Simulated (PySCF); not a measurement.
# C2H6O2Si: core binding energies at several levels of theory

Aim: compute the core binding energies of C2H6O2Si (`O[Si@H]1CCO1`) at several levels, and see how far they spread and what each costs.

Computed with PySCF 2.14.0, with density-fitted response routines of our own, on a single molecule in the gas phase. Atoms are numbered from 0 throughout.

**1. The starting structure**

11 atoms, charge 0, multiplicity 1; geometry from: GFN2-xTB. The atoms were then displaced at random by about 0.01 Å, so the start is not that level's minimum.

Bonds of the start (Å): O0–Si1 1.62, Si1–C2 1.92, C2–C3 1.50, C3–O4 1.41, O4–Si1 1.66, O0–H5 0.99, Si1–H6 1.45, C2–H7 1.07, C2–H8 1.11, C3–H9 1.11, C3–H10 1.11.

**2. Optimising the geometry at PBE0-D3(BJ)/def2-SVP**

What the job is given:

```
{"job": {"xc": "PBE0", "basis": "def2-SVP", "d3": "d3bj", "grid": 1, "shake": 0.01, "kind": "geom"}, "charge": 0, "multiplicity": 1}
O      2.245730     0.815340    -0.207550
Si     1.013240    -0.237900    -0.306390
C     -0.472950    -0.315160     0.902180
C     -1.251930    -0.018590    -0.342720
O     -0.240880     0.206980    -1.299970
H      2.051280     1.785480    -0.237170
H      1.702930    -1.472060    -0.644190
H     -0.667250    -1.257960     1.373880
H     -0.530590     0.476220     1.678880
H     -1.886650    -0.872140    -0.661010
H     -1.924820     0.863960    -0.271600
```

Launch:

```
OMP_NUM_THREADS=1 python probes_run.py task.json out
```

One launch serves the whole session: the jobs run in the order shown.

Output:

```text
step   0  E = -519.18106310  max force = 0.040247
step   1  E = -519.18574425  max force = 0.004242
step   2  E = -519.18607930  max force = 0.002813
step   3  E = -519.18620541  max force = 0.001422
step   4  E = -519.18622223  max force = 0.000861
step   5  E = -519.18624266  max force = 0.000842
step   6  E = -519.18626077  max force = 0.001347
step   7  E = -519.18628682  max force = 0.001435
step   8  E = -519.18630350  max force = 0.000728
step   9  E = -519.18631344  max force = 0.000209
optimisation converged
```

It took 38 s on 1 thread of Arm Neoverse V1, shared host; peak memory 0.43 GiB.

Step by step:

```
step  energy from step 0 (eV)  largest force component (eV/Å)
   0                   0.0000                          2.0696
   1                  -0.1274                          0.2181
   2                  -0.1365                          0.1447
   3                  -0.1399                          0.0731
   4                  -0.1404                          0.0443
   5                  -0.1409                          0.0433
   6                  -0.1414                          0.0693
   7                  -0.1421                          0.0738
   8                  -0.1426                          0.0374
   9                  -0.1429                          0.0107
```

Close pairs (by a distance rule), those that changed most:

| bond | before (Å) | after (Å) | change (Å) |
| --- | --- | --- | --- |
| C2–C3 | 1.498 | 1.544 | +0.046 |
| Si1–C2 | 1.917 | 1.882 | -0.035 |
| C3–O4 | 1.410 | 1.440 | +0.030 |
| Si1–H6 | 1.454 | 1.483 | +0.030 |
| O0–Si1 | 1.624 | 1.653 | +0.029 |
| O0–H5 | 0.990 | 0.962 | -0.028 |
| C2–H7 | 1.072 | 1.099 | +0.027 |
| Si1–O4 | 1.661 | 1.687 | +0.026 |

The final coordinates are the input of the step that follows.

| at the end point | value |
| --- | --- |
| point group (found at 0.08 Å tolerance) | C1 |
| rotational constants (GHz, main isotopes) | 8.109, 3.370, 2.879 |
| dipole moment (D) | 2.23 |

**3. X-ray photoelectron lines: SCAN, X2C**

What the job is given:

```
{"job": {"kind": "xps"}, "charge": 0, "multiplicity": 1}
O      2.156859     0.965772    -0.132591
Si     1.026912    -0.227602    -0.310970
C     -0.428892    -0.363104     0.874706
C     -1.253010    -0.037938    -0.389612
O     -0.225426     0.123696    -1.385460
H      1.827288     1.864353    -0.034164
H      1.834703    -1.428698    -0.634243
H     -0.624549    -1.352886     1.311200
H     -0.491715     0.393411     1.670244
H     -1.938119    -0.851592    -0.680876
H     -1.845488     0.889260    -0.304331
```

Level: delta-SCF UKS SCAN, pcX-2 on the ionised atom, pcseg-1 elsewhere, spin-free X2C.

Output:

```text
ground state, core basis on atom 0 (O), 135 functions
  cycle   1  E = -520.19890786  |g| = 1.03e+00
  cycle   2  E = -519.70165302  |g| = 1.90e+00
  cycle   3  E = -520.38575448  |g| = 1.95e-01
  cycle   4  E = -520.39327082  |g| = 8.00e-02
  cycle   5  E = -520.39491225  |g| = 1.54e-02
  cycle   6  E = -520.39494155  |g| = 1.07e-02
  cycle   7  E = -520.39496087  |g| = 4.31e-03
  cycle   8  E = -520.39496251  |g| = 5.25e-04
  cycle   9  E = -520.39496364  |g| = 1.66e-04
  E(ground) = -520.43547547 Eh
hole in O 1s of atom 0
  cycle   1  E = -499.78095319  |g| = 2.22e+00
  cycle   2  E = -498.09160855  |g| = 2.58e+00
  cycle   3  E = -500.26126535  |g| = 8.56e-01
  cycle   4  E = -500.46067359  |g| = 5.80e-01
  cycle   5  E = -500.57971347  |g| = 1.82e-01
  cycle   6  E = -500.59129829  |g| = 6.71e-02
  cycle   7  E = -500.59349092  |g| = 1.06e-02
  cycle   8  E = -500.59354642  |g| = 3.76e-03
  cycle   9  E = -500.59355257  |g| = 1.46e-03
  cycle  10  E = -500.59355467  |g| = 5.34e-04
  cycle  11  E = -500.59355450  |g| = 1.35e-04
  E(ion) = -500.63519894 Eh   <S^2> = 0.7617   hole on atom = 1.000   binding energy = 538.793 eV
ground state, core basis on atom 1 (Si), 146 functions
  cycle   1  E = -520.47238857  |g| = 2.98e-01
  cycle   2  E = -520.47032717  |g| = 1.38e-01
  cycle   3  E = -520.46882757  |g| = 1.60e-01
  cycle   4  E = -520.47359928  |g| = 1.93e-02
  cycle   5  E = -520.47365849  |g| = 5.25e-03
  cycle   6  E = -520.47366314  |g| = 1.14e-03
  cycle   7  E = -520.47366543  |g| = 2.33e-04
  E(ground) = -520.47496067 Eh
hole in Si 1s of atom 1
  cycle   1  E = -451.51686821  |g| = 4.35e+00
  cycle   2  E = -451.54444617  |g| = 2.22e+00
  cycle   3  E = -452.06226081  |g| = 1.02e+00
  cycle   4  E = -452.49221014  |g| = 4.34e-01
  cycle   5  E = -452.54744151  |g| = 1.81e-01
  cycle   6  E = -452.56113128  |g| = 5.56e-02
  cycle   7  E = -452.56191212  |g| = 3.40e-02
  cycle   8  E = -452.56231816  |g| = 1.02e-02
  cycle   9  E = -452.56237164  |g| = 2.30e-03
  cycle  10  E = -452.56237448  |g| = 3.28e-04
  E(ion) = -452.57094748 Eh   <S^2> = 0.7522   hole on atom = 1.000   binding energy = 1847.762 eV
hole in Si 2p of atom 1
  cycle   1  E = -516.18094417  |g| = 1.24e+00
  cycle   2  E = -516.00546911  |g| = 1.19e+00
  cycle   3  E = -516.41731166  |g| = 4.22e-01
  cycle   4  E = -516.48601149  |g| = 1.53e-01
  cycle   5  E = -516.49329529  |g| = 5.96e-02
  cycle   6  E = -516.49467298  |g| = 2.58e-02
  cycle   7  E = -516.49491915  |g| = 8.24e-03
  cycle   8  E = -516.49493676  |g| = 4.50e-03
  cycle   9  E = -516.49494760  |g| = 3.43e-04
  E(ion) = -516.50694345 Eh   <S^2> = 0.7515   hole on atom = 1.003   binding energy = 107.975 eV
  2p3/2 = 107.738 eV   2p1/2 = 108.363 eV
ground state, core basis on atom 2 (C), 135 functions
  cycle   1  E = -520.36444428  |g| = 6.69e-02
  cycle   2  E = -520.36424891  |g| = 4.94e-02
  cycle   3  E = -520.36460047  |g| = 3.00e-02
  cycle   4  E = -520.36475232  |g| = 8.88e-03
  cycle   5  E = -520.36477093  |g| = 1.62e-03
  cycle   6  E = -520.36477310  |g| = 4.72e-04
  E(ground) = -520.40770652 Eh
hole in C 1s of atom 2
  cycle   1  E = -509.12305153  |g| = 1.51e+00
  cycle   2  E = -508.35485811  |g| = 1.89e+00
  cycle   3  E = -509.62239404  |g| = 4.26e-01
  cycle   4  E = -509.65265369  |g| = 3.30e-01
  cycle   5  E = -509.69331243  |g| = 5.29e-02
  cycle   6  E = -509.69417931  |g| = 1.99e-02
  cycle   7  E = -509.69428669  |g| = 1.21e-02
  cycle   8  E = -509.69434431  |g| = 3.11e-03
  cycle   9  E = -509.69434943  |g| = 1.17e-03
  cycle  10  E = -509.69435077  |g| = 4.37e-04
  E(ion) = -509.73620943 Eh   <S^2> = 0.7687   hole on atom = 1.000   binding energy = 290.386 eV
ground state, core basis on atom 3 (C), 135 functions
  cycle   1  E = -520.36597330  |g| = 5.79e-02
  cycle   2  E = -520.36593712  |g| = 2.09e-02
  cycle   3  E = -520.36590072  |g| = 2.46e-02
  cycle   4  E = -520.36604320  |g| = 4.67e-03
  cycle   5  E = -520.36604631  |g| = 9.18e-04
  cycle   6  E = -520.36604883  |g| = 2.03e-04
  E(ground) = -520.40873075 Eh
hole in C 1s of atom 3
  cycle   1  E = -509.06218200  |g| = 1.50e+00
  cycle   2  E = -507.07402461  |g| = 2.50e+00
  cycle   3  E = -509.40003920  |g| = 7.29e-01
  cycle   4  E = -509.53361473  |g| = 4.90e-01
  cycle   5  E = -509.61750008  |g| = 1.18e-01
  cycle   6  E = -509.62196279  |g| = 4.69e-02
  cycle   7  E = -509.62277321  |g| = 1.44e-02
  cycle   8  E = -509.62287515  |g| = 5.14e-03
  cycle   9  E = -509.62289644  |g| = 2.69e-03
  cycle  10  E = -509.62290577  |g| = 1.45e-03
  cycle  11  E = -509.62290689  |g| = 4.76e-04
  E(ion) = -509.66473320 Eh   <S^2> = 0.7760   hole on atom = 1.000   binding energy = 292.359 eV
ground state, core basis on atom 4 (O), 135 functions
  cycle   1  E = -520.39527228  |g| = 1.00e-01
  cycle   2  E = -520.39424845  |g| = 8.75e-02
  cycle   3  E = -520.39491601  |g| = 6.39e-02
  cycle   4  E = -520.39562112  |g| = 6.19e-03
  cycle   5  E = -520.39562825  |g| = 1.47e-03
  cycle   6  E = -520.39562952  |g| = 3.96e-04
  E(ground) = -520.43634016 Eh
hole in O 1s of atom 4
  cycle   1  E = -499.80393202  |g| = 2.23e+00
  cycle   2  E = -499.16342507  |g| = 2.32e+00
  cycle   3  E = -500.54407024  |g| = 5.15e-01
  cycle   4  E = -500.57725457  |g| = 3.81e-01
  cycle   5  E = -500.63182428  |g| = 9.33e-02
  cycle   6  E = -500.63470794  |g| = 3.29e-02
  cycle   7  E = -500.63526268  |g| = 5.48e-03
  cycle   8  E = -500.63527647  |g| = 1.10e-03
  cycle   9  E = -500.63527689  |g| = 3.50e-04
  E(ion) = -500.67713458 Eh   <S^2> = 0.7632   hole on atom = 1.000   binding energy = 537.675 eV
```

Run time: 32 s. Hardware: 1 thread of Arm Neoverse V1, shared host; peak memory 0.46 GiB.

The holes in one table. −ε is the ground-state orbital energy:

| hole | stands for | environment | ΔSCF (eV; 2p as the shell's mean) | −ε (eV) | ⟨S²⟩ |
| --- | --- | --- | --- | --- | --- |
| O1s on O0 | O0 | oxygen bonded to Si, H | 538.79 | 516.9 | 0.762 |
| Si1s on Si1 | Si1 | silicon bonded to C, 2 O, H, in a 4-membered ring | 1847.76 | 1794.2 | 0.752 |
| Si2p on Si1 | Si1 | silicon bonded to C, 2 O, H, in a 4-membered ring | 107.95 | 96.9 | 0.752 |
| C1s on C2 | C2 | sp3 CH2 bonded to Si | 290.39 | 273.5 | 0.769 |
| C1s on C3 | C3 | sp3 CH2 bonded to O | 292.36 | 275.2 | 0.776 |
| O1s on O4 | O4 | oxygen bonded to C, Si, in a 4-membered ring | 537.68 | 516.3 | 0.763 |

With the spin-orbit splitting: Si1 2p3/2 107.74, 2p1/2 108.36 eV. The table gives each 2p level as the mean over the whole 2p shell (two parts 2p3/2, one part 2p1/2), which differs a little from the single hole in the log.

**4. Core-electron binding energies: B3LYP, X2C**

Settings changed since step 3:

```diff
@@ -1,2 +1,2 @@
-{"job": {"kind": "xps"}, "charge": 0, "multiplicity": 1}
+{"job": {"kind": "xps", "xc": "B3LYP"}, "charge": 0, "multiplicity": 1}
 O      2.156859     0.965772    -0.132591
```

Method: delta-SCF UKS B3LYP, pcX-2 on the ionised atom, pcseg-1 elsewhere, spin-free X2C.

Output:

```text
ground state, core basis on atom 0 (O), 135 functions
  cycle   1  E = -520.33235656  |g| = 1.01e+00
  cycle   2  E = -519.95821856  |g| = 1.73e+00
  cycle   3  E = -520.51526161  |g| = 1.31e-01
  cycle   4  E = -520.51834950  |g| = 6.36e-02
  cycle   5  E = -520.51935405  |g| = 1.08e-02
  cycle   6  E = -520.51937079  |g| = 5.65e-03
  cycle   7  E = -520.51937711  |g| = 1.14e-03
  cycle   8  E = -520.51937696  |g| = 1.40e-04
  E(ground) = -520.51941070 Eh
hole in O 1s of atom 0
  cycle   1  E = -499.91959523  |g| = 2.23e+00
  cycle   2  E = -499.47218403  |g| = 2.19e+00
  cycle   3  E = -500.64761993  |g| = 4.57e-01
  cycle   4  E = -500.65807448  |g| = 4.12e-01
  cycle   5  E = -500.72420607  |g| = 6.15e-02
  cycle   6  E = -500.72539227  |g| = 2.51e-02
  cycle   7  E = -500.72571271  |g| = 2.73e-03
  cycle   8  E = -500.72571628  |g| = 1.06e-03
  cycle   9  E = -500.72571757  |g| = 4.93e-04
  E(ion) = -500.72597455 Eh   <S^2> = 0.7567   hole on atom = 1.000   binding energy = 538.607 eV
ground state, core basis on atom 1 (Si), 146 functions
  cycle   1  E = -520.57048956  |g| = 1.74e-01
  cycle   2  E = -520.57022264  |g| = 7.96e-02
  cycle   3  E = -520.57040927  |g| = 6.61e-02
  cycle   4  E = -520.57117794  |g| = 1.35e-02
  cycle   5  E = -520.57120823  |g| = 1.76e-03
  cycle   6  E = -520.57120782  |g| = 6.01e-04
  cycle   7  E = -520.57120870  |g| = 6.26e-05
  E(ground) = -520.57106456 Eh
hole in Si 1s of atom 1
  cycle   1  E = -451.65190311  |g| = 4.39e+00
  cycle   2  E = -451.89599606  |g| = 2.08e+00
  cycle   3  E = -452.40267371  |g| = 8.41e-01
  cycle   4  E = -452.66127923  |g| = 3.75e-01
  cycle   5  E = -452.70774309  |g| = 1.20e-01
  cycle   6  E = -452.71391316  |g| = 2.99e-02
  cycle   7  E = -452.71421265  |g| = 1.27e-02
  cycle   8  E = -452.71426869  |g| = 3.93e-03
  cycle   9  E = -452.71427658  |g| = 3.34e-04
  E(ion) = -452.71412961 Eh   <S^2> = 0.7517   hole on atom = 1.000   binding energy = 1846.481 eV
hole in Si 2p of atom 1
  cycle   1  E = -516.28690710  |g| = 1.24e+00
  cycle   2  E = -516.23871582  |g| = 1.07e+00
  cycle   3  E = -516.56170166  |g| = 3.25e-01
  cycle   4  E = -516.60041991  |g| = 1.15e-01
  cycle   5  E = -516.60464286  |g| = 3.78e-02
  cycle   6  E = -516.60523748  |g| = 1.36e-02
  cycle   7  E = -516.60531306  |g| = 2.53e-03
  cycle   8  E = -516.60531349  |g| = 1.06e-03
  cycle   9  E = -516.60531501  |g| = 1.89e-04
  E(ion) = -516.60518352 Eh   <S^2> = 0.7521   hole on atom = 1.002   binding energy = 107.917 eV
  2p3/2 = 107.742 eV   2p1/2 = 108.364 eV
ground state, core basis on atom 2 (C), 135 functions
  cycle   1  E = -520.48970036  |g| = 4.90e-02
  cycle   2  E = -520.48957209  |g| = 3.90e-02
  cycle   3  E = -520.48979965  |g| = 2.12e-02
  cycle   4  E = -520.48988140  |g| = 3.84e-03
  cycle   5  E = -520.48988598  |g| = 7.78e-04
  cycle   6  E = -520.48988506  |g| = 2.60e-04
  E(ground) = -520.48953231 Eh
hole in C 1s of atom 2
  cycle   1  E = -509.25192465  |g| = 1.52e+00
  cycle   2  E = -508.65486093  |g| = 1.80e+00
  cycle   3  E = -509.77202691  |g| = 3.33e-01
  cycle   4  E = -509.79408682  |g| = 2.41e-01
  cycle   5  E = -509.81532442  |g| = 3.02e-02
  cycle   6  E = -509.81566323  |g| = 9.82e-03
  cycle   7  E = -509.81570006  |g| = 3.38e-03
  cycle   8  E = -509.81570522  |g| = 1.65e-03
  cycle   9  E = -509.81570670  |g| = 5.23e-04
  cycle  10  E = -509.81570764  |g| = 1.06e-04
  E(ion) = -509.81533357 Eh   <S^2> = 0.7603   hole on atom = 1.000   binding energy = 290.460 eV
ground state, core basis on atom 3 (C), 135 functions
  cycle   1  E = -520.49068766  |g| = 4.51e-02
  cycle   2  E = -520.49063973  |g| = 2.57e-02
  cycle   3  E = -520.49072034  |g| = 1.72e-02
  cycle   4  E = -520.49077674  |g| = 4.07e-03
  cycle   5  E = -520.49078007  |g| = 4.15e-04
  E(ground) = -520.49072441 Eh
hole in C 1s of atom 3
  cycle   1  E = -509.19104137  |g| = 1.51e+00
  cycle   2  E = -508.32539870  |g| = 2.00e+00
  cycle   3  E = -509.69161050  |g| = 3.69e-01
  cycle   4  E = -509.72233977  |g| = 2.47e-01
  cycle   5  E = -509.74399013  |g| = 4.71e-02
  cycle   6  E = -509.74484574  |g| = 1.25e-02
  cycle   7  E = -509.74491398  |g| = 4.49e-03
  cycle   8  E = -509.74492388  |g| = 2.12e-03
  cycle   9  E = -509.74492691  |g| = 9.71e-04
  cycle  10  E = -509.74492811  |g| = 2.05e-04
  E(ion) = -509.74477357 Eh   <S^2> = 0.7624   hole on atom = 1.000   binding energy = 292.412 eV
ground state, core basis on atom 4 (O), 135 functions
  cycle   1  E = -520.51929343  |g| = 7.05e-02
  cycle   2  E = -520.51893190  |g| = 5.70e-02
  cycle   3  E = -520.51924950  |g| = 3.76e-02
  cycle   4  E = -520.51948485  |g| = 2.73e-03
  cycle   5  E = -520.51948644  |g| = 8.74e-04
  cycle   6  E = -520.51948565  |g| = 1.81e-04
  E(ground) = -520.51948700 Eh
hole in O 1s of atom 4
  cycle   1  E = -499.94292334  |g| = 2.24e+00
  cycle   2  E = -499.46917180  |g| = 2.26e+00
  cycle   3  E = -500.72111728  |g| = 3.84e-01
  cycle   4  E = -500.74595407  |g| = 2.39e-01
  cycle   5  E = -500.76732118  |g| = 5.24e-02
  cycle   6  E = -500.76818239  |g| = 1.74e-02
  cycle   7  E = -500.76833253  |g| = 2.12e-03
  cycle   8  E = -500.76833488  |g| = 4.63e-04
  E(ion) = -500.76855341 Eh   <S^2> = 0.7575   hole on atom = 1.000   binding energy = 537.450 eV
```

Run time: 35 s. Hardware: 1 thread of Arm Neoverse V1, shared host; peak memory 0.56 GiB.

Binding energies by hole, beside the orbital energy of the ground state; the difference holds orbital relaxation and, for a density functional, its self-interaction error:

```
       hole  stands for                                        environment  ΔSCF (eV; 2p as the shell's mean)  −ε (eV)   ⟨S²⟩
  O1s on O0          O0                             oxygen bonded to Si, H                             538.61    521.1  0.757
Si1s on Si1         Si1  silicon bonded to C, 2 O, H, in a 4-membered ring                            1846.48   1803.8  0.752
Si2p on Si1         Si1  silicon bonded to C, 2 O, H, in a 4-membered ring                             107.95     99.5  0.752
  C1s on C2          C2                               sp3 CH2 bonded to Si                             290.46    276.9  0.760
  C1s on C3          C3                                sp3 CH2 bonded to O                             292.41    278.6  0.762
  O1s on O4          O4       oxygen bonded to C, Si, in a 4-membered ring                             537.45    520.5  0.758
```

With the spin-orbit splitting: Si1 2p3/2 107.74, 2p1/2 108.36 eV. The table gives each 2p level as the mean over the whole 2p shell (two parts 2p3/2, one part 2p1/2), which differs a little from the single hole in the log.

(Continued in part 2 of 4.)
